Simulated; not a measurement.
Nudged elastic band run: Mg12SiCl2O12

The input (input.yaml):

```yaml
crystal:
  lattice:
    - [5.300472, 0.0, 0.0]
    - [2.650236, 4.590344, 0.0]
    - [0.0, 0.0, 17.409772]
  atoms:
    - { symbol: Mg, position: [0.0, 0.0, 0.057439] }
    - { symbol: O, position: [0.3333333, 0.8333333, 0.1195854] }
    - { symbol: Mg, position: [0.0, 0.5, 0.057439] }
    - { symbol: O, position: [0.3333333, 0.3333333, 0.1195854] }
    - { symbol: Mg, position: [0.5, 0.0, 0.057439] }
    - { symbol: O, position: [0.8333333, 0.8333333, 0.1195854] }
    - { symbol: Mg, position: [0.5, 0.5, 0.057439] }
    - { symbol: O, position: [0.8333333, 0.3333333, 0.1195854] }
    - { symbol: Mg, position: [0.66458792, 0.66783465, 0.20061875] }
    - { symbol: O, position: [0.00025772, 0.50023648, 0.26654833] }
    - { symbol: Mg, position: [0.66654609, 0.16654225, 0.20078213] }
    - { symbol: O, position: [0.00416491, -0.00234091, 0.26758905] }
    - { symbol: Mg, position: [0.16774996, 0.66773353, 0.20037161] }
    - { symbol: O, position: [0.49767323, 0.50416566, 0.26759101] }
    - { symbol: Mg, position: [0.16784787, 0.16456541, 0.20061441] }
    - { symbol: O, position: [0.4979813, -0.00202881, 0.26798865] }
    - { symbol: Mg, position: [0.3378994, 0.33251844, 0.34260057] }
    - { symbol: O, position: [0.66545683, 0.16544661, 0.40805012] }
    - { symbol: Mg, position: [0.33563551, 0.83559931, 0.3681882] }
    - { symbol: O, position: [0.69633452, 0.64900842, 0.4161441] }
    - { symbol: Mg, position: [0.82977299, 0.32973696, 0.34220243] }
    - { symbol: O, position: [0.14905023, 0.19629237, 0.41614122] }
    - { symbol: Mg, position: [0.83251495, 0.83789721, 0.3426053] }
    - { symbol: O, position: [0.15709412, 0.65710393, 0.41819247] }
    - { symbol: Si, position: [0.00490597, 0.50486251, 0.46898566] }
    - { symbol: Cl, position: [0.27838712, 0.27708055, 0.5676355] }
    - { symbol: Cl, position: [-0.22290151, 0.77827992, 0.56763813] }
basis:
  ecutwfc: 420.0
kpoints:
  mp_grid: { grid: [3, 3, 1] }
hamiltonian:
  xc: pbe
  dispersion: d3bj
  pseudopotentials: { kind: paw, paw: { folder: soft_1 } }
scf:
  occupations: { method: fermi_dirac, width: 0.02 }
  lower_state_search: "off"
neb:
  images: 5
  f_tol: 0.05
  initial_path: idpp
  max_iterations: 74
  constraints: [{ sites: [0, 1, 2, 3, 4, 5, 6, 7] }]
  final_atoms:
    - { symbol: Mg, position: [0.0, 0.0, 0.05743901] }
    - { symbol: O, position: [0.33333341, 0.83333329, 0.11958539] }
    - { symbol: Mg, position: [3.0e-08, 0.49999998, 0.05743901] }
    - { symbol: O, position: [0.33333338, 0.33333332, 0.11958539] }
    - { symbol: Mg, position: [0.50000004, 0.0, 0.05743901] }
    - { symbol: O, position: [0.83333346, 0.83333329, 0.11958539] }
    - { symbol: Mg, position: [0.50000007, 0.49999998, 0.05743901] }
    - { symbol: O, position: [0.83333342, 0.33333332, 0.11958539] }
    - { symbol: Mg, position: [0.6643009, 0.66783674, 0.19641414] }
    - { symbol: O, position: [-3.152e-05, 0.49999873, 0.26534397] }
    - { symbol: Mg, position: [0.66664844, 0.16666831, 0.19688747] }
    - { symbol: O, position: [0.00451216, -0.00226818, 0.26851434] }
    - { symbol: Mg, position: [0.16781756, 0.66782967, 0.1964186] }
    - { symbol: O, position: [0.49768492, 0.50457064, 0.26851146] }
    - { symbol: Mg, position: [0.16781793, 0.16432932, 0.19641445] }
    - { symbol: O, position: [0.49768057, -0.00228733, 0.26849577] }
    - { symbol: Mg, position: [0.33244216, 0.33375696, 0.3381553] }
    - { symbol: O, position: [0.66655919, 0.16669233, 0.40371618] }
    - { symbol: Mg, position: [0.33326437, 0.83334407, 0.35887208] }
    - { symbol: O, position: [0.68849193, 0.65574045, 0.41495906] }
    - { symbol: Mg, position: [0.83367922, 0.33374427, 0.33816601] }
    - { symbol: O, position: [0.15565705, 0.1885531, 0.41495516] }
    - { symbol: Mg, position: [0.83367707, 0.83254497, 0.33815919] }
    - { symbol: O, position: [0.15564924, 0.65574911, 0.41495502] }
    - { symbol: Si, position: [-5.913e-05, 0.50000222, 0.46148653] }
    - { symbol: Cl, position: [0.66660977, 0.16669723, 0.50187816] }
    - { symbol: Cl, position: [-0.00011564, 0.50003058, 0.57721644] }
  order_check: true
```

Launched with:

```bash
$ dft run input.yaml --threads 4 --pin off --max-ram 10240MiB --backend cpu --events-out ev --progress --plain --runs-dir out
```

Output, in part (warnings, iteration lines):

```
NEB end point (image 0): max|allowed force component| = 1.836e-2 eV/Å (the criterion of neb.relax_end_points is 1.000e-2)
NEB end point (image 6): max|allowed force component| = 2.612e-2 eV/Å (the criterion of neb.relax_end_points is 1.000e-2)
NEB iter   1: max|band force component| = 1.287e0 eV/Å  barrier→ = 0.6008 eV  barrier← = 1.2888 eV  Δτ_max = 0.2000 Å  (214 SCF iters)
NEB iter   2: max|band force component| = 1.048e0 eV/Å  barrier→ = 0.4417 eV  barrier← = 1.1296 eV  Δτ_max = 0.2000 Å  (99 SCF iters)
NEB iter   3: max|band force component| = 8.925e-1 eV/Å  barrier→ = 0.3298 eV  barrier← = 1.0177 eV  Δτ_max = 0.1120 Å  (96 SCF iters)
NEB iter   4: max|band force component| = 5.554e-1 eV/Å  barrier→ = 0.3117 eV  barrier← = 0.9996 eV  Δτ_max = 0.0538 Å  (94 SCF iters)
NEB iter   5: max|band force component| = 3.866e-1 eV/Å  barrier→ = 0.3148 eV  barrier← = 1.0027 eV  CI = image 2  Δτ_max = 0.2000 Å  (87 SCF iters)
NEB iter   6: max|band force component| = 8.176e0 eV/Å  barrier→ = 0.5074 eV  barrier← = 1.1954 eV  CI = image 5  Δτ_max = 0.0997 Å  (92 SCF iters)
NEB iter   7: max|band force component| = 4.255e0 eV/Å  barrier→ = 0.3315 eV  barrier← = 1.0195 eV  CI = image 2  Δτ_max = 0.1896 Å  (91 SCF iters)
Error: did not converge after 100 iterations: dr2 = 2.98e-6 (threshold 1.00e-7), under the density mixer `msr1`, which `scf.mixing.algorithm: auto` chose by the deck's other keys (type `scf.mixing.algorithm: msr1` to keep it); raise `scf.max_iter`, which need not help a stalled SCF, or adjust the …
```

It did not converge within its limit. The band didn't meet its force threshold, so its energies are provisional: the largest band force was still 4.26 eV/Å, and over the last iterations the top moved between 0.31 and 0.51 eV. Limits of this set-up: coarse k mesh, thin slab, slab without dipole correction, a typed lattice constant that wasn't relaxed here.

Final band (atoms are numbered from 1 in the order of the input):

```json
{"image": "0", "path coordinate (Å)": "0.00", "energy (eV)": "0.00", "Si25–Cl26 (Å)": "2.18", "O18–Cl26 (Å)": "3.33"}
{"image": "1", "path coordinate (Å)": "0.55", "energy (eV)": "0.13", "Si25–Cl26 (Å)": "2.24", "O18–Cl26 (Å)": "3.02"}
{"image": "2", "path coordinate (Å)": "1.10", "energy (eV)": "0.33", "Si25–Cl26 (Å)": "2.25", "O18–Cl26 (Å)": "2.69"}
{"image": "3", "path coordinate (Å)": "1.65", "energy (eV)": "0.07", "Si25–Cl26 (Å)": "2.34", "O18–Cl26 (Å)": "2.16"}
{"image": "4", "path coordinate (Å)": "2.20", "energy (eV)": "-0.39", "Si25–Cl26 (Å)": "2.63", "O18–Cl26 (Å)": "1.82"}
{"image": "5", "path coordinate (Å)": "2.76", "energy (eV)": "-0.14", "Si25–Cl26 (Å)": "3.04", "O18–Cl26 (Å)": "1.55"}
{"image": "6", "path coordinate (Å)": "3.23", "energy (eV)": "-0.69", "Si25–Cl26 (Å)": "3.14", "O18–Cl26 (Å)": "1.71"}
```

The run took 9.1 min on 4 threads of Intel(R) Xeon(R) Platinum 8488C (Sapphire Rapids), on a shared host, peak memory 2.6 GiB.
